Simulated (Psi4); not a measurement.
# F2Hg (HgF2): levels of theory compared

Wanted: a comparison of 6 runs (HF/def2-QZVPP, BP86/def2-SVP, PBE0/def2-SVP, TPSS/def2-SVP, BLYP/def2-TZVP, r2SCAN/def2-TZVP) of F2Hg (HgF2). 

The results are computed with Psi4 1.11.

**1. The system as given**

F2Hg: 3 atoms, total charge 0, spin state singlet. As SMILES, `[F][Hg][F]`. Geometry: a GFN2-xTB relaxation, a rough one for these elements and not checked as a minimum.

Bond lengths: Hg1–F2 1.846 Å, Hg1–F3 1.845 Å. Angles: F2–Hg1–F3 177.5°.

**2. The energy at HF/def2-QZVPP (density fitting, core potential) (run 1)**

Contents of job.py:

```python
import psi4

psi4.set_memory('1600 MB')
psi4.set_num_threads(1)
psi4.set_output_file('run.log', False)

m = psi4.geometry("""
0 1
Hg    -0.04319914    -0.02481210    -0.00126612
F     -0.01190527    -0.02919627     3.48716831
F      0.05510441     0.05402727    -3.48590219
units au
symmetry c1
""")

psi4.set_options(dict(scf_type='df', puream=True))

result, w = psi4.energy('hf/def2-QZVPP', molecule=m, return_wfn=True)
print(f'total energy {result:.8f} hartree = {result * 27.211386:.5f} eV')
```

Started as:

```
$ python job.py
```

run.log:

```text
h
    h
    h

    -----------------------------------------------------------------------

    Memory:     1.5 GiB
    Threads:    1
                ecpint, einsums, f̶o̶r̶t̶e̶, gauxc, gcp, g̶d̶m̶a̶, geometric, g̶p̶u̶_̶d̶f̶c̶c̶,
                i̶n̶t̶e̶g̶r̶a̶t̶o̶r̶x̶x̶, i̶p̶i̶, libefp, m̶d̶i̶, m̶p̶2̶d̶, m̶r̶c̶c̶, ooo,
                o̶p̶e̶n̶f̶e̶r̶m̶i̶o̶n̶p̶s̶i̶4̶, pcmsolver, p̶s̶i̶4̶f̶o̶c̶k̶c̶i̶, p̶s̶i̶x̶a̶s̶,
                p̶y̶e̶i̶n̶s̶u̶m̶s̶, r̶e̶s̶p̶, s̶i̶m̶i̶n̶t̶, s̶n̶s̶m̶p̶2̶,
                v̶2̶r̶d̶m̶_̶c̶a̶s̶s̶c̶f̶

[... 117 lines left out ...]
                           Total Energy        Delta E     RMS |[F,P]|
[... 4 lines left out ...]
   @DF-RHF iter   3:  -351.46958668161926   -8.29285e-02   3.20888e-04 DIIS/ADIIS
[... 3 lines left out ...]
   @DF-RHF iter   7:  -351.47528347156953   -2.80732e-06   1.81047e-06 DIIS
[... 32 lines left out ...]
  @DF-RHF Final Energy:  -351.47528360286339
[... 6 lines left out ...]
    Total Energy =                       -351.4752836028633851
[... 9 lines left out ...]
 ------------------------------------------------------------------------------------
     Multipole            Electronic (a.u.)      Nuclear  (a.u.)        Total (a.u.)
 ------------------------------------------------------------------------------------

 L = 1.  Multiply by 2.5417464519 to convert [e a0] to [Debye]
 Dipole X            :          0.9613294           -0.8955069            0.0658225
 Dipole Y            :         -0.0255506            0.0227583           -0.0027923
 Dipole Z            :         -0.0000000            0.0000000           -0.0000000
 Magnitude           :                                                    0.0658817

 ------------------------------------------------------------------------------------

	total time  =          2 seconds =       0.03 minutes
```

The script printed:

```text
total energy -351.47528360 hartree = -9564.12961 eV
```

Wall time 3.3 s (1 thread of INTEL XEON PLATINUM 8581C at 2.30GHz (Emerald Rapids), shared host); peak memory 0.35 GiB.

**3. Energy and forces at BP86/def2-SVP (core potential) (run 2)**

Contents of f2hg.xyz:

```xyz
3
F2Hg
Hg    -0.022860    -0.013130    -0.000670
F     -0.006300    -0.015450     1.845330
F      0.029160     0.028590    -1.844660
```

Contents of f2hg.py:

```python
import psi4

psi4.set_memory('1600 MB')
psi4.set_num_threads(1)
psi4.core.set_output_file('f2hg.out', False)

with open('f2hg.xyz') as f:
    atoms = ''.join(f.readlines()[2:])
molecule = psi4.geometry('0 1\n' + atoms + 'symmetry c1')

psi4.set_options({
    'basis': 'def2-SVP',
    'puream': True,
    'e_convergence': 1e-09,
    'd_convergence': 1e-08,
    'scf_type': 'pk',
    'dft_radial_points': 99,
    'dft_spherical_points': 590,
})

result, w = psi4.gradient("bp86", molecule=molecule, return_wfn=True)
psi4.oeprop(w, "LOWDIN_CHARGES", "WIBERG_LOWDIN_INDICES", "MULLIKEN_CHARGES", title="BP86")
print('gradient / Eh bohr^-1')
print(result.np.round(6))
print(f'energy = {w.energy():.10f} Eh')
```

Started as:

```
$ python f2hg.py
```

f2hg.out:

```text
gradient() will perform analytic gradient computation.

   => Loading Basis Set <=

    Name: DEF2-SVP
    Role: ORBITAL
    Keyword: BASIS

    !!!  WARNING: ECP capability is in beta. Please check occupations closely.  !!!

         ---------------------------------------------------------
                                   SCF
                              RKS Reference
                        1 Threads,   1525 MiB Core
         ---------------------------------------------------------

  ==> Geometry <==

[... 149 lines left out ...]
   @RKS iter   4:  -353.12389324944195   -4.21504e-03   2.29979e-04 DIIS/ADIIS
[... 6 lines left out ...]
   @RKS iter  11:  -353.12397475963814   -8.35598e-12   1.76920e-09 DIIS
[... 41 lines left out ...]
    DFT Exchange-Correlation Energy =     -35.0297573401942373
[... 115 lines left out ...]
    Weights Tolerance      =       1.00E-15
[... 28 lines left out ...]
  Total alpha = 19.00000, Total beta = 19.00000, Total charge =  0.00000

  Wiberg Bond Indices using Orthogonal Lowdin Orbitals:

  Irrep: 1 Size: 3 x 3

                 1                   2                   3

    1     0.00000000000000     1.26540152089869     1.26622889908183
    2     1.26540152089869     0.00000000000000     0.10940471188182
    3     1.26622889908183     0.10940471188182     0.00000000000000

  Atomic Valences:

 #  #
 Irrep: 1
      1:    2.531630419980526
      2:    1.374806232780516
      3:    1.375633610963656
```

On the terminal:

```text
gradient / Eh bohr^-1
[[ 1.5010e-03 -6.7500e-04  0.0000e+00]
 [-1.4880e-03 -5.0686e-02  0.0000e+00]
 [-1.7000e-05  5.1361e-02 -0.0000e+00]]
energy = -353.1239747596 Eh
```

Wall time 4.8 s (1 thread of INTEL XEON PLATINUM 8581C at 2.30GHz (Emerald Rapids), shared host); peak memory 0.47 GiB.

Runs 3 to 5 aren't shown in full; the table further down has their settings and results.

**4. Energy and forces at r2SCAN/def2-TZVP (core potential) (run 6)**

Contents of f2hg.json:

```json
{
 "schema_name": "qcschema_input",
 "schema_version": 1,
 "molecule": {
  "schema_name": "qcschema_molecule",
  "schema_version": 2,
  "symbols": ["Hg", "F", "F"],
  "geometry": [-0.04319914, -0.0248121, -0.00126612, -0.01190527, -0.02919627, 3.48716831, 0.05510441, 0.05402727, -3.48590219],
  "molecular_charge": 0,
  "molecular_multiplicity": 1,
  "fix_symmetry": "c1",
  "fix_com": true,
  "fix_orientation": true
 },
 "driver": "gradient",
 "model": {
  "method": "r2scan",
  "basis": "def2-TZVP"
 },
 "keywords": {
  "reference": "rks",
  "puream": true,
  "e_convergence": 1e-09,
  "d_convergence": 1e-08,
  "scf_type": "pk",
  "dft_radial_points": 99,
  "dft_spherical_points": 590,
  "scf_properties": ["QUADRUPOLE", "LOWDIN_CHARGES", "WIBERG_LOWDIN_INDICES"]
 }
}
```

Started as:

```
$ psi4 --qcschema f2hg.json -n 1 --memory 1600MB
```

stdout:

```text
Psi4 1.11 release

gradient() will perform analytic gradient computation.

   => Loading Basis Set <=

    Name: DEF2-TZVP
    Role: ORBITAL
    Keyword: BASIS

    !!!  WARNING: ECP capability is in beta. Please check occupations closely.  !!!

         ---------------------------------------------------------
                                   SCF
                              RKS Reference
                        1 Threads,   1525 MiB Core
         ---------------------------------------------------------

  ==> Geometry <==

[... 149 lines left out ...]
   @RKS iter   4:  -353.23698959526325   -3.95505e-03   5.92842e-04 ADIIS/DIIS
[... 6 lines left out ...]
   @RKS iter  11:  -353.23821436562463   -3.63798e-12   3.85060e-09 DIIS
[... 41 lines left out ...]
    DFT Exchange-Correlation Energy =     -34.9199019238870889
[... 147 lines left out ...]
    Weights Tolerance      =       1.00E-15
[... 1 line left out ...]
  -Total Gradient:
     Atom            X                  Y                   Z
    ------   -----------------  -----------------  -----------------
       1       -0.001631293768    -0.000933288458    -0.000657354971
       2        0.001241629839     0.000988323300    -0.042849095534
       3        0.000400655751    -0.000048700510     0.043503746419

	total time  =          5 seconds =       0.08 minutes

    Psi4 run time: 0:00:17.65
```

The result, in JSON:

```text
{
 "driver": "gradient",
 "model": {
  "method": "r2scan",
  "basis": "def2-TZVP"
 },
 "success": true,
 "return_result": [-0.0016312937679204501, -0.0009332884582299071, -0.0006573549712584431, 0.0012416298391857853, 0.0009883233002855802, -0.04284909553416019, 0.00040065575073296167, -4.8700510213998266e-05, 0.04350374641909566],
 "properties": {
  "calcinfo_nbasis": 105,
  "calcinfo_nmo": 105,
  "calcinfo_nalpha": 19,
  "calcinfo_nbeta": 19,
  "calcinfo_natom": 3,
  "nuclear_repulsion_energy": 114.83329451325255,
  "return_energy": -353.23821436562463,
  "return_gradient": [-0.0016312937679204501, -0.0009332884582299071, -0.0006573549712584431, 0.0012416298391857853, 0.0009883233002855802, -0.04284909553416019, 0.00040065575073296167, -4.8700510213998266e-05, 0.04350374641909566],
  "scf_one_electron_energy": -777.6849176598994,
  "scf_two_electron_energy": 344.5333107049093,
  "scf_xc_energy": -34.91990192388709,
  "scf_dipole_moment": [-0.03936060959749471, -0.02260560447793747, -0.002326009388860406],
  "scf_total_energy": -353.23821436562463,
  "scf_total_gradient": [-0.0016312937679204501, -0.0009332884582299071, -0.0006573549712584431, 0.0012416298391857853, 0.0009883233002855802, -0.04284909553416019, 0.00040065575073296167, -4.8700510213998266e-05, 0.04350374641909566],
  "scf_iterations": 11
 }
}
```

Wall time 19 s (1 thread of INTEL XEON PLATINUM 8581C at 2.30GHz (Emerald Rapids), shared host); peak memory 0.63 GiB.

**5. Overview of the runs**

```csv
run,level,task,integrals,integral approximation,energy (Eh),dipole moment (D),HOMO energy (eV),LUMO energy (eV),wall time
1,"HF/def2-QZVPP (density fitting, core potential)",energy,df,program's default,-351.475284,0.17,-14.44,1.22,3.3 s
2,BP86/def2-SVP (core potential),gradient,pk,none,-353.123975,0.10,-7.92,-2.54,4.8 s
3,PBE0/def2-SVP (core potential),gradient,pk,none,-352.787936,0.12,-9.78,-1.42,5.7 s
4,TPSS/def2-SVP (core potential),gradient,pk,none,-352.956997,0.10,-7.89,-2.27,9.9 s
5,BLYP/def2-TZVP (core potential),energy,pk,none,-353.219988,0.11,-8.12,-2.67,6.3 s
6,r2SCAN/def2-TZVP (core potential),gradient,pk,none,-353.238214,0.12,-8.59,-2.43,19 s
```

**6. Results**

| quantity | value |
| --- | --- |
| run 6: total energy | -353.23821 Eh |
| run 6: dipole moment | 0.12 D |
| run 6: HOMO energy | -8.59 eV |
| run 6: LUMO energy | -2.43 eV |
| run 6: HOMO–LUMO gap | 6.17 eV |
| run 6: largest force on an atom | 2.237 eV/Å |

In words: The dipole moment runs from 0.10 D (BP86/def2-SVP) to 0.17 D (HF/def2-QZVPP). Basis or surroundings differ between these two runs. The HOMO–LUMO gap runs from 5.38 eV (BP86/def2-SVP) to 15.66 eV (HF/def2-QZVPP). Totals of different functionals can't be ranked against each other. All runs together took 49 s, the longest 19 s.
